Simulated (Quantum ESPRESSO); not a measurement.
The system is SiTe6.

```
Si Te
1.0
     5.99508    0.00000    0.00000
     0.00000    5.99508    0.00000
     0.00000    0.00000    5.99508
Si Te
1 6
Direct
  0.00000 0.00000 0.00000
  0.19851 0.50000 0.50000
  0.50000 0.80149 0.50000
  0.50000 0.19851 0.50000
  0.80149 0.50000 0.50000
  0.50000 0.50000 0.19851
  0.50000 0.50000 0.80149
```

The cell was built by a generator and needn't be a form met in nature.

Base run:

```yaml
Program: Quantum ESPRESSO 7.5
Functional: PBE
Potentials_or_basis: SSSP 1.3 efficiency PBE
Cutoff: 748 eV
Density_cutoff: 5987 eV
k_mesh: 5 × 5 × 5
Occupations: fermi-dirac, width 0.05 eV
Spin: no spin polarisation
```

Its results: band gap on the k mesh none (metal or under the smearing width); pressure 54.7 GPa; largest force 7.610 eV/Å.

The run is repeated on the same cell with these changes: functional from PBE to LDA; occupations from fermi-dirac, width 0.05 eV to cold, width 0.2 eV. What comes out?

Band gap on the k mesh none (metal or under the smearing width); pressure 51.5 GPa; largest force 7.388 eV/Å.

Caveats: the pressure on the cell as given is tens of GPa; forces of over 1 eV/Å show positions far from the minimum, so gaps and moduli don't describe the material at rest (some runs); the potentials were made for another functional, which shifts forces and pressure (some runs); some levels on the path didn't converge (some runs); spin-orbit coupling is left out, which moves the levels of the heavy elements (some runs).

Wall time of the runs with 7 atoms in the input: PBE single point, 56 s; LDA band structure, 2.7 min. They ran on one thread of AMD EPYC 9R45 (Zen 5). The times give a sense of scale, and aren't a controlled comparison. The hosts were shared with other jobs, which can slow a run.
